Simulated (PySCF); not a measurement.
**USVWN5/STO-6G run of SnH2Cl (SMILES [Cl][SnH2])**

What is the vertical ionisation energy of SnH2Cl at USVWN5/STO-6G? Input form: a Python script.

The calculation is run with PySCF 2.14.0.

4 further runs of the same task are left out: 4 set aside as unsound or not needed.

### 1 The molecule

SnH2Cl has 4 atoms, charge 0, and is taken as a doublet. As SMILES, `[Cl][SnH2]`. Geometry: relaxed at PBE0-D4/def2-TZVP.

Bond lengths: Cl1–Sn2 2.343 Å, Sn2–H3 1.723 Å, Sn2–H4 1.723 Å. Angles: Cl1–Sn2–H3 105.0°, Cl1–Sn2–H4 105.0°, H3–Sn2–H4 111.9°.

### 2 The energy at USVWN5/STO-6G

File start.xyz:

```xyz
4

Cl    -1.882600     0.398400    -0.585000
Sn     0.380000    -0.179600    -0.397100
H      0.412500    -1.500000     0.709600
H      1.145500     1.221000     0.252100
```

File run.py:

```python
from pyscf import gto, dft

mol = gto.Mole()
mol.atom = 'start.xyz'
mol.max_memory = 1860
mol.verbose = 3
mol.spin = 1
mol.basis = 'sto-6g'
mol.build()

mf = dft.UKS(mol, xc='svwn')
mf.conv_tol = 1e-10
mf.grids.level = 5
mf.kernel()
if not mf.converged:
    mf = mf.newton().run(mf.mo_coeff, mf.mo_occ)

e_final = mf.e_tot
print('E = %.10f Eh' % e_final)
```

On the command line:

```console
$ OMP_NUM_THREADS=1 python run.py
```

Output:

```text
converged SCF energy = -6448.92259433847  <S^2> = 0.75063291  2S+1 = 2.0006328
E = -6448.9225943385 Eh
```

It took 5.7 s on 1 thread of Arm Neoverse V2, shared host; peak memory 0.18 GiB.

### 3 The singlet cation, same level

File input.py:

```python
from pyscf import gto, dft

mol = gto.Mole()
mol.atom = '''
Cl    -1.882600     0.398400    -0.585000
Sn     0.380000    -0.179600    -0.397100
H      0.412500    -1.500000     0.709600
H      1.145500     1.221000     0.252100
'''
mol.basis = 'sto-6g'
mol.verbose = 3
mol.spin = 0
mol.max_memory = 1860
mol.charge = 1
mol.build()

mf = dft.RKS(mol, xc='svwn')
mf.conv_tol = 1e-10
mf.grids.level = 5
mf.kernel()
if not mf.converged:
    mf = mf.newton().run(mf.mo_coeff, mf.mo_occ)

e_tot = mf.e_tot
print('E(%s) = %.9f' % ('SVWN5', e_tot))
```

On the command line:

```console
$ OMP_NUM_THREADS=1 python input.py
```

Output:

```text
converged SCF energy = -6448.68176309151
E(SVWN5) = -6448.681763092
```

It took 4.5 s on 1 thread of Arm Neoverse V2, shared host; peak memory 0.16 GiB.

### 4 Summary of results

Level: USVWN5/STO-6G.

| quantity | value |
| --- | --- |
| doublet SnH2Cl: total energy | -6448.92259 Eh |
| doublet SnH2Cl: dipole moment | 2.87 D |
| doublet SnH2Cl: HOMO energy (highest over α and β) | -2.77 eV |
| doublet SnH2Cl: LUMO energy (lowest over α and β) | -1.55 eV |
| doublet SnH2Cl: ⟨S²⟩ | 0.751 |
| singlet cation: total energy | -6448.68176 Eh |
| singlet cation: HOMO energy | -11.87 eV |
| singlet cation: LUMO energy | -10.21 eV |
| singlet cation: HOMO–LUMO gap | 1.66 eV |
| vertical ionisation energy (to the singlet cation) | 6.553 eV |

In words: Removing an electron at fixed nuclei costs 6.55 eV (151 kcal/mol). Only the singlet of the ionised species was computed; a triplet could lie lower. In a minimal basis such a difference can be off by several eV, whatever the method. Mulliken charges (doublet SnH2Cl) run from -0.34 on Cl1 to +0.49 on Sn2. Relativity is left out (doublet SnH2Cl) although the molecule holds a heavy atom. Relativity is left out (singlet cation) although the molecule holds a heavy atom.
